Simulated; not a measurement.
# Ba2TaC2: a trial structure relaxed, part 2 of 3

The task: take a trial cell of Ba2TaC2 to zero force and stress.

DFT PBE, scalar-relativistic, plane waves, PAW.

### 3 Coarse relaxation

input.yaml, as its differences from that of step 2:

```diff
@@ -24 +24,6 @@
   eigenvalues: true
+relax:
+  adjacent_minimum: "off"
+  f_tol: 0.04
+  max_steps: 70
+  cell: { stress_tol: 0.4 }
```

Started as:

```
$ dft run input.yaml --threads 1 --pin off --max-ram 2560MiB --backend cpu --events-out ev --progress --plain --runs-dir out
```

The log of the run:

```text
Warning: RAYON_NUM_THREADS=1 ignored (pool sized by the plan → 1); use --threads N
Engine: dft, aarch64-unknown-linux-gnu
Pseudopotentials: kind: paw
Pseudopotential: Ba, paw, valence charge 10, recommended cutoff 420 eV (normal), Ba.paw
Pseudopotential: Ta, paw, valence charge 13, recommended cutoff 420 eV (normal), Ta.paw
Pseudopotential: C, paw, valence charge 4, recommended cutoff 420 eV (normal), C.paw
Functional definition: PBE
  parameter kappa = 0.804
  parameter beta = 0.06672455060314922
  exchange = pbe_x(kappa = kappa, mu = beta*pi^2/3)
  correlation = pbe_c(beta = beta)
Crystal: 5 atoms, lattice volume = 128.796 Å³
Basis set: ecut = 420 eV, 2505 PW (Γ), exchange–correlation on 54×54×144 points (8 copies of the dense FFT grid, shifted against one another)
Bands: 26, of which v1, the nominal top of the filled ones, is band 21 counted from 1 (20 counted from 0)
Symmetry: 12 space group operations
Space group: P-3m1 (ITA 164), of the structure as read, at distance tolerance 5.1e-5 Å
k-points: 14 of 72
Non-local potential: Ba, projectors of the file, l = 0: 3, l = 1: 2, l = 2: 2, l = 3: 2
Non-local potential: Ta, projectors of the file, l = 0: 3, l = 1: 2, l = 2: 2, l = 3: 1
Non-local potential: C, projectors of the file, l = 0: 2, l = 1: 2, l = 2: 1
PAW form: soft (Blöchl's): semilocal exchange-correlation on the pseudo side does not see the compensation charge
PAW one-centre angular grid: Ba, 194 points (default); XC on 64 Gauss nodes
PAW one-centre angular grid: Ta, 590 points (default); XC on 64 Gauss nodes
PAW one-centre angular grid: C, 110 points (default); XC on 64 Gauss nodes
Initial density: superposition of atomic densities (neutral atoms: chi_scale 0, normalization atom), corrected by the library's trained network
Initial wavefunctions: pseudopotential atomic-orbital guess
Functional: x = pbe(κ = 0.804, μ = 0.2195149727645171), c = pbe(β = 0.06672455060314922)
SCF iter   1: F=—  HF=-22330.135809 eV  |F-HF|=—  |Δ(HF+E_count)|=         —  Δρ=3.27e-3  dr2=9.36e-2  ethr=1.77e-3  ⟨swp⟩=7.1  Hψ=1957  notcnv=0
preconditioner: auto → Resta (q_TF=auto, 2.254 Å⁻¹)  ε∞=5.1  [insulator: Δε(μ)=0.120 eV  Ē_g=8.727 eV  σ=0.100 eV  W_gap=0.59  n_scr=24 (ndim 8)  ℏωp=17.6 eV  f_vac=0.000  D(μ)=1.20/eV (n_scr^D=4)  ε∞_Penn≈5.1]
SCF iter   2: F=—  HF=-22330.128047 eV  |F-HF|=—  |Δ(HF+E_count)|=   7.76e-3  Δρ=1.93e-3  dr2=8.57e-3  ethr=2.28e-4  ⟨swp⟩=1.3  Hψ=480  notcnv=0
preconditioner: auto → Kerker (q_TF=auto, 2.254 Å⁻¹)  [metal: Δε(μ)=0.013 eV  Ē_g=8.724 eV  σ=0.100 eV  W_gap=0.08  n_scr=24 (ndim 8)  ℏωp=17.6 eV  f_vac=0.000  D(μ)=1.73/eV (n_scr^D=4)]
SCF iter   3: F=—  HF=-22330.127495 eV  |F-HF|=—  |Δ(HF+E_count)|=   5.53e-4  Δρ=1.08e-3  dr2=3.65e-3  ethr=2.09e-5  ⟨swp⟩=1.8  Hψ=456  notcnv=0
SCF iter   4: F=—  HF=-22330.127060 eV  |F-HF|=—  |Δ(HF+E_count)|=   4.35e-4  Δρ=2.53e-4  dr2=1.85e-4  ethr=8.89e-6  ⟨swp⟩=2.6  Hψ=560  notcnv=0
SCF iter   5: F=—  HF=-22330.127074 eV  |F-HF|=—  |Δ(HF+E_count)|=   1.40e-5  Δρ=9.81e-5  dr2=2.19e-5  ethr=4.51e-7  ⟨swp⟩=2.5  Hψ=601  notcnv=0
SCF iter   6: F=—  HF=-22330.127082 eV  |F-HF|=—  |Δ(HF+E_count)|=   8.01e-6  Δρ=2.16e-5  dr2=1.17e-6  ethr=5.34e-8  ⟨swp⟩=2.3  Hψ=568  notcnv=0
SCF iter   7: F=-22330.127082 eV  HF=-22330.127082 eV  |F-HF|=4.40e-9  |Δ(HF+E_count)|=   3.98e-7  Δρ=5.50e-6  dr2=7.29e-8  ethr=2.44e-10  ⟨swp⟩=8.4  Hψ=2004  notcnv=0
SCF 1 converged in 7 iterations: F = -22330.127082 eV  dr2 = 7.29e-8
relax step   1: F+E_penalty+E_count = -22330.12708237 eV  Δ(F+E_penalty+E_count) = +0.000e0 eV  max|allowed force component| = 1.670e0 eV/Å  Δτ_max = 0.0000 Å  P = -11.779 GPa  Ω = 128.796 Å³  (7 SCF iters, dr2 threshold 1.00e-7 eV, accepted)
Crystal: 5 atoms, lattice volume = 114.135 Å³
Basis set: ecut = 420 eV, 2217 PW (Γ), exchange–correlation on 54×54×144 points (8 copies of the dense FFT grid, shifted against one another)
Initial density: handed on by an earlier stage of this run
Initial wavefunctions: those handed on with the density
iter 1 solved again at ethr=1.92e-3 eV; its pass at ethr=3.10e-3 eV (dr2=7.89e-1 eV) is discarded
SCF iter   1: F=—  HF=-22331.637129 eV  |F-HF|=—  |Δ(HF+E_count)|=         —  Δρ=1.95e-2  dr2=7.89e-1  ethr=1.92e-3  ⟨swp⟩=1.0  Hψ=2342  notcnv=0
preconditioner: auto → Resta (q_TF=auto, 2.300 Å⁻¹)  ε∞=5.1  [insulator: Δε(μ)=0.114 eV  Ē_g=9.194 eV  σ=0.100 eV  W_gap=0.57  n_scr=24 (ndim 8)  ℏωp=18.7 eV  f_vac=0.000  D(μ)=1.25/eV (n_scr^D=4)  ε∞_Penn≈5.1]
SCF iter   2: F=—  HF=-22331.506776 eV  |F-HF|=—  |Δ(HF+E_count)|=   1.30e-1  Δρ=7.03e-3  dr2=8.60e-2  ethr=1.92e-3  ⟨swp⟩=3.0  Hψ=606  notcnv=0
preconditioner: auto → Kerker (q_TF=auto, 2.300 Å⁻¹)  [metal: Δε(μ)=0.045 eV  Ē_g=9.082 eV  σ=0.100 eV  W_gap=0.25  n_scr=24 (ndim 8)  ℏωp=18.7 eV  f_vac=0.000  D(μ)=2.54/eV (n_scr^D=12)]
SCF iter   3: F=—  HF=-22331.495190 eV  |F-HF|=—  |Δ(HF+E_count)|=   1.16e-2  Δρ=3.30e-3  dr2=2.00e-2  ethr=2.10e-4  ⟨swp⟩=2.1  Hψ=654  notcnv=0  defer=1
SCF iter   4: F=—  HF=-22331.492865 eV  |F-HF|=—  |Δ(HF+E_count)|=   2.32e-3  Δρ=6.65e-4  dr2=1.01e-3  ethr=4.88e-5  ⟨swp⟩=2.5  Hψ=542  notcnv=0  defer=1
SCF iter   5: F=—  HF=-22331.492837 eV  |F-HF|=—  |Δ(HF+E_count)|=   2.85e-5  Δρ=1.46e-4  dr2=5.19e-5  ethr=2.46e-6  ⟨swp⟩=2.4  Hψ=617  notcnv=0  defer=1
SCF iter   6: F=—  HF=-22331.492851 eV  |F-HF|=—  |Δ(HF+E_count)|=   1.42e-5  Δρ=6.07e-5  dr2=6.41e-6  ethr=1.27e-7  ⟨swp⟩=2.3  Hψ=578  notcnv=0  defer=1
SCF iter   7: F=—  HF=-22331.492852 eV  |F-HF|=—  |Δ(HF+E_count)|=   1.36e-6  Δρ=1.95e-5  dr2=8.70e-7  ethr=1.56e-8  ⟨swp⟩=2.1  Hψ=552  notcnv=0  defer=1
SCF iter   8: F=-22331.492852 eV  HF=-22331.492852 eV  |F-HF|=3.17e-8  |Δ(HF+E_count)|=   1.71e-7  Δρ=5.30e-6  dr2=1.08e-7  ethr=1.22e-9  ⟨swp⟩=7.9  Hψ=1799  notcnv=0
SCF 2 converged in 8 iterations: F = -22331.492852 eV  dr2 = 1.08e-7
relax step   2: F+E_penalty+E_count = -22331.49285238 eV  Δ(F+E_penalty+E_count) = -1.366e0 eV  max|allowed force component| = 3.702e-1 eV/Å  Δτ_max = 0.1802 Å  P = -4.123 GPa  Ω = 114.135 Å³  energy of the carried Pulay correction = +8.059e-3 eV  (8 SCF iters, dr2 threshold 5.00e-7 eV, accepted)
Crystal: 5 atoms, lattice volume = 105.498 Å³
Basis set: ecut = 420 eV, 2039 PW (Γ), exchange–correlation on 54×54×144 points (8 copies of the dense FFT grid, shifted against one another)
SCF iter   1: F=—  HF=-22332.304253 eV  |F-HF|=—  |Δ(HF+E_count)|=         —  Δρ=1.92e-2  dr2=6.69e0  ethr=3.10e-3  ⟨swp⟩=7.6  Hψ=2128  notcnv=0
preconditioner: auto → Kerker (q_TF=auto, 2.331 Å⁻¹)  [metal: Δε(μ)=0.025 eV  Ē_g=9.338 eV  σ=0.100 eV  W_gap=0.14  n_scr=24 (ndim 8)  ℏωp=19.5 eV  f_vac=0.000  D(μ)=6.65/eV (n_scr^D=64)]
SCF iter   2: F=—  HF=-22331.994424 eV  |F-HF|=—  |Δ(HF+E_count)|=   3.10e-1  Δρ=9.79e-3  dr2=1.39e0  ethr=3.10e-3  ⟨swp⟩=2.1  Hψ=540  notcnv=0  defer=7
preconditioner: auto → Resta (q_TF=auto, 2.331 Å⁻¹)  ε∞=5.3  [insulator: Δε(μ)=0.120 eV  Ē_g=9.371 eV  σ=0.100 eV  W_gap=0.50  n_scr=24 (ndim 8)  ℏωp=19.5 eV  f_vac=0.000  D(μ)=2.17/eV (n_scr^D=6)  ε∞_Penn≈5.3]
SCF iter   3: F=—  HF=-22331.866219 eV  |F-HF|=—  |Δ(HF+E_count)|=   1.28e-1  Δρ=5.82e-3  dr2=1.90e-1  ethr=3.10e-3  ⟨swp⟩=2.4  Hψ=522  notcnv=0  defer=8
SCF iter   4: F=—  HF=-22331.849855 eV  |F-HF|=—  |Δ(HF+E_count)|=   1.64e-2  Δρ=2.54e-3  dr2=1.50e-2  ethr=4.63e-4  ⟨swp⟩=2.2  Hψ=646  notcnv=0  defer=9
SCF iter   5: F=—  HF=-22331.847237 eV  |F-HF|=—  |Δ(HF+E_count)|=   2.62e-3  Δρ=9.36e-4  dr2=8.10e-4  ethr=3.67e-5  ⟨swp⟩=2.0  Hψ=517  notcnv=0  defer=9
SCF iter   6: F=—  HF=-22331.847153 eV  |F-HF|=—  |Δ(HF+E_count)|=   8.44e-5  Δρ=1.73e-4  dr2=3.06e-5  ethr=1.97e-6  ⟨swp⟩=2.4  Hψ=609  notcnv=0  defer=9
SCF iter   7: F=—  HF=-22331.847171 eV  |F-HF|=—  |Δ(HF+E_count)|=   1.82e-5  Δρ=3.62e-5  dr2=2.24e-6  ethr=7.47e-8  ⟨swp⟩=2.2  Hψ=628  notcnv=0  defer=9
SCF iter   8: F=-22331.847171 eV  HF=-22331.847171 eV  |F-HF|=1.24e-8  |Δ(HF+E_count)|=   2.01e-7  Δρ=5.23e-6  dr2=3.90e-8  ethr=1.22e-9  ⟨swp⟩=10.6  Hψ=2263  notcnv=0
SCF 3 converged in 8 iterations: F = -22331.847171 eV  dr2 = 3.90e-8
relax step   3: F+E_penalty+E_count = -22331.84717123 eV  Δ(F+E_penalty+E_count) = -3.543e-1 eV  max|allowed force component| = 5.577e-1 eV/Å  Δτ_max = 0.0694 Å  P = +0.802 GPa  Ω = 105.498 Å³  energy of the carried Pulay correction = +1.328e-2 eV  (8 SCF iters, dr2 threshold 5.00e-7 eV, accepted)
Crystal: 5 atoms, lattice volume = 110.764 Å³
Basis set: ecut = 420 eV, 2153 PW (Γ), exchange–correlation on 54×54×144 points (8 copies of the dense FFT grid, shifted against one another)
SCF iter   1: F=—  HF=-22332.495919 eV  |F-HF|=—  |Δ(HF+E_count)|=         —  Δρ=2.12e-2  dr2=8.59e0  ethr=3.10e-3  ⟨swp⟩=8.9  Hψ=2220  notcnv=0
preconditioner: auto → Kerker (q_TF=auto, 2.312 Å⁻¹)  [metal: Δε(μ)=0.018 eV  Ē_g=9.699 eV  σ=0.100 eV  W_gap=0.10  n_scr=24 (ndim 8)  ℏωp=19.0 eV  f_vac=0.000  D(μ)=5.68/eV (n_scr^D=52)]
SCF iter   2: F=—  HF=-22332.097061 eV  |F-HF|=—  |Δ(HF+E_count)|=   3.99e-1  Δρ=9.44e-3  dr2=1.87e0  ethr=3.10e-3  ⟨swp⟩=2.8  Hψ=593  notcnv=0  defer=10
preconditioner: auto → Resta (q_TF=auto, 2.312 Å⁻¹)  ε∞=4.9  [insulator: Δε(μ)=0.185 eV  Ē_g=9.635 eV  σ=0.100 eV  W_gap=0.79  n_scr=24 (ndim 8)  ℏωp=19.0 eV  f_vac=0.000  D(μ)=3.37/eV (n_scr^D=24)  ε∞_Penn≈4.9]
SCF iter   3: F=—  HF=-22331.940069 eV  |F-HF|=—  |Δ(HF+E_count)|=   1.57e-1  Δρ=2.97e-3  dr2=8.60e-2  ethr=3.10e-3  ⟨swp⟩=2.9  Hψ=551  notcnv=0  defer=11
SCF iter   4: F=—  HF=-22331.933344 eV  |F-HF|=—  |Δ(HF+E_count)|=   6.73e-3  Δρ=2.24e-3  dr2=9.12e-3  ethr=2.10e-4  ⟨swp⟩=2.6  Hψ=661  notcnv=0  defer=13
SCF iter   5: F=—  HF=-22331.931653 eV  |F-HF|=—  |Δ(HF+E_count)|=   1.69e-3  Δρ=6.50e-4  dr2=6.69e-4  ethr=2.22e-5  ⟨swp⟩=2.1  Hψ=598  notcnv=0  defer=12
SCF iter   6: F=—  HF=-22331.931606 eV  |F-HF|=—  |Δ(HF+E_count)|=   4.65e-5  Δρ=1.26e-4  dr2=8.94e-5  ethr=1.63e-6  ⟨swp⟩=2.4  Hψ=651  notcnv=0  defer=12
SCF iter   7: F=—  HF=-22331.931587 eV  |F-HF|=—  |Δ(HF+E_count)|=   1.89e-5  Δρ=3.93e-5  dr2=7.25e-6  ethr=2.18e-7  ⟨swp⟩=2.4  Hψ=576  notcnv=0  defer=11
SCF iter   8: F=-22331.931587 eV  HF=-22331.931587 eV  |F-HF|=1.42e-7  |Δ(HF+E_count)|=   3.05e-8  Δρ=7.06e-6  dr2=2.52e-7  ethr=1.22e-9  ⟨swp⟩=10.5  Hψ=2680  notcnv=0
SCF 4 converged in 8 iterations: F = -22331.931587 eV  dr2 = 2.52e-7
relax step   4: F+E_penalty+E_count = -22331.93158701 eV  Δ(F+E_penalty+E_count) = -8.442e-2 eV  max|allowed force component| = 1.681e-1 eV/Å  Δτ_max = 0.1770 Å  P = +0.607 GPa  Ω = 110.764 Å³  energy of the carried Pulay correction = +1.005e-2 eV  (8 SCF iters, dr2 threshold 5.00e-7 eV, accepted)
Crystal: 5 atoms, lattice volume = 110.897 Å³
Basis set: ecut = 420 eV, 2147 PW (Γ), exchange–correlation on 54×54×144 points (8 copies of the dense FFT grid, shifted against one another)
iter 1 solved again at ethr=1.06e-4 eV; its pass at ethr=3.10e-3 eV (dr2=4.36e-2 eV) is discarded
SCF iter   1: F=—  HF=-22331.938673 eV  |F-HF|=—  |Δ(HF+E_count)|=         —  Δρ=2.76e-3  dr2=4.72e-2  ethr=1.06e-4  ⟨swp⟩=2.2  Hψ=2206  notcnv=0
preconditioner: auto → Resta (q_TF=auto, 2.311 Å⁻¹)  ε∞=5.0  [insulator: Δε(μ)=0.266 eV  Ē_g=9.470 eV  σ=0.100 eV  W_gap=0.73  n_scr=24 (ndim 8)  ℏωp=19.0 eV  f_vac=0.000  D(μ)=1.08/eV (n_scr^D=4)  ε∞_Penn≈5.0]
SCF iter   2: F=—  HF=-22331.934699 eV  |F-HF|=—  |Δ(HF+E_count)|=   3.97e-3  Δρ=1.42e-3  dr2=7.72e-3  ethr=1.06e-4  ⟨swp⟩=2.0  Hψ=532  notcnv=0
SCF iter   3: F=—  HF=-22331.933780 eV  |F-HF|=—  |Δ(HF+E_count)|=   9.19e-4  Δρ=6.29e-4  dr2=3.46e-4  ethr=1.88e-5  ⟨swp⟩=1.9  Hψ=515  notcnv=0
SCF iter   4: F=—  HF=-22331.933756 eV  |F-HF|=—  |Δ(HF+E_count)|=   2.46e-5  Δρ=1.13e-4  dr2=2.08e-5  ethr=8.44e-7  ⟨swp⟩=2.0  Hψ=622  notcnv=0
SCF iter   5: F=—  HF=-22331.933753 eV  |F-HF|=—  |Δ(HF+E_count)|=   2.82e-6  Δρ=4.82e-5  dr2=3.27e-6  ethr=5.08e-8  ⟨swp⟩=2.0  Hψ=638  notcnv=0
SCF iter   6: F=-22331.933753 eV  HF=-22331.933753 eV  |F-HF|=9.69e-9  |Δ(HF+E_count)|=   1.81e-7  Δρ=1.49e-5  dr2=2.95e-7  ethr=1.22e-9  ⟨swp⟩=7.5  Hψ=2414  notcnv=0
SCF 5 converged in 6 iterations: F = -22331.933753 eV  dr2 = 2.95e-7
relax step   5: F+E_penalty+E_count = -22331.93375260 eV  Δ(F+E_penalty+E_count) = -2.166e-3 eV  max|allowed force component| = 1.832e-1 eV/Å  Δτ_max = 0.0281 Å  P = -0.472 GPa  Ω = 110.897 Å³  energy of the carried Pulay correction = +9.973e-3 eV  (6 SCF iters, dr2 threshold 5.00e-7 eV, accepted)
Crystal: 5 atoms, lattice volume = 110.870 Å³
iter 1 solved again at ethr=2.43e-5 eV; its pass at ethr=3.10e-3 eV (dr2=9.98e-3 eV) is discarded
SCF iter   1: F=—  HF=-22331.938142 eV  |F-HF|=—  |Δ(HF+E_count)|=         —  Δρ=1.26e-3  dr2=8.95e-3  ethr=2.43e-5  ⟨swp⟩=2.1  Hψ=2009  notcnv=0
preconditioner: auto → Resta (q_TF=auto, 2.311 Å⁻¹)  ε∞=5.0  [insulator: Δε(μ)=0.265 eV  Ē_g=9.511 eV  σ=0.100 eV  W_gap=0.79  n_scr=24 (ndim 8)  ℏωp=19.0 eV  f_vac=0.000  D(μ)=1.30/eV (n_scr^D=4)  ε∞_Penn≈5.0]
SCF iter   2: F=—  HF=-22331.937604 eV  |F-HF|=—  |Δ(HF+E_count)|=   5.37e-4  Δρ=7.21e-4  dr2=2.49e-3  ethr=2.18e-5  ⟨swp⟩=2.1  Hψ=470  notcnv=0
SCF iter   3: F=—  HF=-22331.937330 eV  |F-HF|=—  |Δ(HF+E_count)|=   2.75e-4  Δρ=3.17e-4  dr2=6.24e-5  ethr=6.08e-6  ⟨swp⟩=2.1  Hψ=579  notcnv=0
SCF iter   4: F=—  HF=-22331.937331 eV  |F-HF|=—  |Δ(HF+E_count)|=   6.01e-7  Δρ=5.82e-5  dr2=2.06e-5  ethr=1.52e-7  ⟨swp⟩=2.0  Hψ=604  notcnv=0
SCF iter   5: F=—  HF=-22331.937329 eV  |F-HF|=—  |Δ(HF+E_count)|=   1.67e-6  Δρ=2.91e-5  dr2=1.62e-6  ethr=5.02e-8  ⟨swp⟩=2.0  Hψ=492  notcnv=0
SCF iter   6: F=—  HF=-22331.937329 eV  |F-HF|=—  |Δ(HF+E_count)|=   4.55e-8  Δρ=1.08e-5  dr2=5.28e-7  ethr=1.22e-9  ⟨swp⟩=8.7  Hψ=2375  notcnv=0
SCF iter   7: F=-22331.937329 eV  HF=-22331.937329 eV  |F-HF|=1.09e-7  |Δ(HF+E_count)|=   2.57e-8  Δρ=4.08e-6  dr2=1.27e-7  ethr=1.22e-9  ⟨swp⟩=4.9  Hψ=1279  notcnv=0
SCF 6 converged in 7 iterations: F = -22331.937329 eV  dr2 = 1.27e-7
relax step   6: F+E_penalty+E_count = -22331.93732867 eV  Δ(F+E_penalty+E_count) = -3.576e-3 eV  max|allowed force component| = 5.540e-3 eV/Å  Δτ_max = 0.0145 Å  P = -0.003 GPa  Ω = 110.870 Å³  energy of the carried Pulay correction = +9.989e-3 eV  (7 SCF iters, dr2 threshold 5.00e-7 eV, accepted)
Basis set: ecut = 420 eV, 2147 PW (Γ), exchange–correlation on 48×48×144 points (8 copies of the dense FFT grid, shifted against one another)
Initial wavefunctions: pseudopotential atomic-orbital guess (no wavefunctions were taken with the density)
iter 1 solved again at ethr=9.55e-7 eV; its pass at ethr=3.10e-3 eV (dr2=3.92e-4 eV) is discarded
SCF iter   1: F=—  HF=-22331.935767 eV  |F-HF|=—  |Δ(HF+E_count)|=         —  Δρ=2.26e-4  dr2=5.49e-6  ethr=9.55e-7  ⟨swp⟩=3.0  Hψ=3019  notcnv=0
preconditioner: auto → Resta (q_TF=auto, 2.311 Å⁻¹)  ε∞=5.0  [insulator: Δε(μ)=0.267 eV  Ē_g=9.503 eV  σ=0.100 eV  W_gap=0.76  n_scr=24 (ndim 8)  ℏωp=19.0 eV  f_vac=0.000  D(μ)=1.20/eV (n_scr^D=4)  ε∞_Penn≈5.0]
SCF iter   2: F=—  HF=-22331.935841 eV  |F-HF|=—  |Δ(HF+E_count)|=   7.41e-5  Δρ=1.18e-4  dr2=1.61e-6  ethr=1.34e-8  ⟨swp⟩=2.0  Hψ=645  notcnv=0
SCF iter   3: F=—  HF=-22331.935873 eV  |F-HF|=—  |Δ(HF+E_count)|=   3.15e-5  Δρ=3.12e-5  dr2=1.24e-6  ethr=3.92e-9  ⟨swp⟩=2.0  Hψ=504  notcnv=0
SCF iter   4: F=—  HF=-22331.935874 eV  |F-HF|=—  |Δ(HF+E_count)|=   1.06e-6  Δρ=3.06e-6  dr2=1.38e-8  ethr=3.02e-9  ⟨swp⟩=2.0  Hψ=477  notcnv=0
SCF iter   5: F=-22331.935874 eV  HF=-22331.935874 eV  |F-HF|=3.58e-9  |Δ(HF+E_count)|=  9.24e-10  Δρ=1.52e-6  dr2=1.38e-9  ethr=7.80e-12  ⟨swp⟩=6.4  Hψ=1724  notcnv=0
SCF 7 converged in 5 iterations: F = -22331.935874 eV  dr2 = 1.38e-9
relax step   7: F+E_penalty+E_count = -22331.93587364 eV  Δ(F+E_penalty+E_count) = +1.455e-3 eV  max|allowed force component| = 4.752e-3 eV/Å  Δτ_max = 0.0000 Å  P = -0.040 GPa  Ω = 110.870 Å³  stress off target by 9.61e-2 GPa  SCF on the basis re-selected at this cell (its energy is not comparable with the rows above)  (5 SCF iters)
basis re-selected at this cell: Δ(F+E_penalty+E_count) = +1.455e-3 eV, ΔP = -0.037 GPa vs the last step (what re-selecting the basis moved, of the pressure what is left beyond the Pulay correction that the steps carried, after the strain that the cell walked since its last selection, with what the two solves' SCF thresholds leave and, on support functions, any second-order correction that the steps lacked; it is no measure of the basis error at this ecutwfc). The dense FFT grid was sized anew with the basis: this SCF ran on 24×24×72 points, the steps before it on 27×27×72, so part of this shift can come from that change (see relax.cell in the input reference). This SCF's stress stands 9.61e-2 GPa from its target on what of the cell is left free (relax.cell.stress_tol is 4.00e-1 GPa) and its largest allowed force component is 4.75e-3 eV/Å (relax.f_tol is 4.00e-2 eV/Å): within both
SCF converged after 5 iterations
Free energy (F): -22331.935874 eV
Harris-Foulkes:  -22331.935874 eV  (|F-HF|=3.58e-9)
Internal energy: -22331.929864 eV  (E = F + TS)
E sigma→0 (E₀):  -22331.932869 eV
Entropy (-TS):   -0.006010 eV (-1.202 meV/atom)
Fermi energy:    11.350772 eV
--- Per-component energies (eV) ---
  E_band       = -215.429209
  E_kinetic    = 877.486315
  E_local      = -3482.272379  (includes V_loc(G=0)·N_el)
  E_nonlocal   = 182.806555
  E_hartree    = 1499.506912
  E_xc         = -651.997026
  E_vxc        = -596.639546  (∫ρ·V_xc dr)
  E_paw        = -19045.430654  (= ΣΔE_a)
  E_vpaw       = -195.825720  (= ΣTr[D̂ρ^β])
  E_aug_tail   = 0.000174  (compensation charges beyond the density's cutoff)
  E_ewald      = -1712.029761
  E_smearing   = -0.006010  (= −TS)
  E_closure    = 0.000000  (closes the sum)
  Σ components = -22331.935874   (vs F -22331.935874, Δ=0.00e0)
--- Forces (eV/Å), atoms counted from 1 ---
  atom   1  Ba     0.00000000     0.00000000     0.00475188
  atom   2  Ba    -0.00000000    -0.00000000    -0.00475188
  atom   3  Ta     0.00000000    -0.00000000     0.00000000
  atom   4  C     -0.00000000     0.00000000     0.00244440
  atom   5  C      0.00000000    -0.00000000    -0.00244440
  max |Σ_I F_I| component: 4.63e-18 eV/Å
--- Stress (GPa, compression-positive) ---
       -0.096135      -0.000000      -0.000000
       -0.000000      -0.096135       0.000000
       -0.000000       0.000000       0.070986
  P = ⅓ Tr σ = -0.0404 GPa (-0.404 kbar)
--- Band table (eV; the first three rows and the last of 14) ---
  k-point 0: bands = ["-56.9165", "-23.3703", "-23.2698", "-23.2698", "-16.7910", "-16.7835", "-2.8247", "-2.4536", "-0.5583", "-0.5583", "-0.5545", "-0.5545", "0.8399", "3.5008", "7.6335", "8.1492", "8.1492", "10.3737", "10.5602", "11.4887", "11.4887", "11.8950", "12.3828", "12.3828", "13.2026", "13.7604"]
  k-point 1: bands = ["-56.9165", "-23.3703", "-23.2698", "-23.2698", "-16.7881", "-16.7865", "-2.7704", "-2.5221", "-0.5568", "-0.5568", "-0.5560", "-0.5560", "0.8857", "3.4401", "7.7584", "8.1492", "8.1492", "9.8700", "11.0265", "11.4910", "11.4910", "11.8222", "12.3839", "12.3839", "13.2292", "13.6225"]
  k-point 2: bands = ["-56.9145", "-23.3618", "-23.3226", "-23.2822", "-16.6650", "-16.6590", "-2.5960", "-2.3021", "-1.4547", "-1.4416", "-0.7471", "-0.7448", "1.2209", "3.2089", "8.0498", "8.2142", "8.4281", "9.6576", "10.7705", "10.8152", "11.0375", "11.6822", "12.8233", "13.0070", "13.3350", "13.8427"]
  k-point 13: bands = ["-56.9074", "-23.4150", "-23.4150", "-23.3318", "-16.1793", "-16.1793", "-2.9327", "-2.9327", "-2.7116", "-2.7008", "-1.4556", "-1.4556", "2.3351", "2.3351", "7.4780", "8.1888", "8.1888", "9.5442", "9.7284", "9.7284", "12.5418", "13.2414", "13.2484", "13.2484", "14.1297", "14.4340"]
--- Relaxed structure (6 steps of the walk, 6 accepted, 1 SCFs on fresh bases) ---
  F+E_penalty+E_count = -22331.93587364 eV   max|allowed force component| = 4.752e-3 eV/Å   (the final SCF, on the basis selected at the relaxed cell)
  cell:  # Å, volume = 110.8695 Å³
    - [3.452381806618493, -5.2555302414060784e-33, -1.1083609090464575e-17]
    - [-1.7261909033092464, 2.9898503480948295, 7.424610262530778e-19]
    - [-2.9334298543629195e-17, -1.4667149271814558e-17, 10.740979315991956]
  atoms:
    - { symbol: Ba, position: [0.6666666666666666, 0.33333333333333337, 0.27595961419345166] }
    - { symbol: Ba, position: [0.33333333333333337, 0.6666666666666667, 0.7240403858065485] }
    - { symbol: Ta, position: [4.663804669379625e-34, 3.176416220861309e-34, -2.0534827608735913e-19] }
    - { symbol: C, position: [0.6666666666666666, 0.33333333333333337, 0.8922307979319535] }
    - { symbol: C, position: [0.33333333333333337, 0.6666666666666667, 0.1077692020680468] }
```

Run time: 49 s. Hardware: 1 thread of Arm Neoverse N1, shared host; peak memory 0.4 GiB.

Relaxation path:

```csv
step,energy from step 1 (eV/cell),largest force component (eV/Å),pressure (GPa),volume (Å³)
1,0.0000,1.6700,-11.78,128.80
2,-1.3658,0.3702,-4.12,114.13
3,-1.7201,0.5577,0.80,105.50
4,-1.8045,0.1681,0.61,110.76
5,-1.8067,0.1832,-0.47,110.90
6,-1.8102,0.0055,0.00,110.87
7,-1.8088,0.0048,-0.04,110.87
```

Step 1 is the start. Step 7 repeats the geometry before it on a plane-wave basis chosen anew for that cell, so its energy need not be comparable with the rows above.

|  | before | after | change |
| --- | --- | --- | --- |
| a (Å) | 3.830 | 3.452 | -9.9 % |
| b (Å) | 3.830 | 3.452 | -9.9 % |
| c (Å) | 10.137 | 10.741 | +6.0 % |
| volume (Å³/atom) | 25.76 | 22.17 | -13.9 % |
| shortest distance (Å) | 2.581 | 2.305 | -10.7 % |
| space group (0.01 Å) | P-3m1 | P-3m1 | same |

Forces and stress were held to the start's 12 operations: a distortion of lower symmetry was not tested.

[end of part 2 of 3]
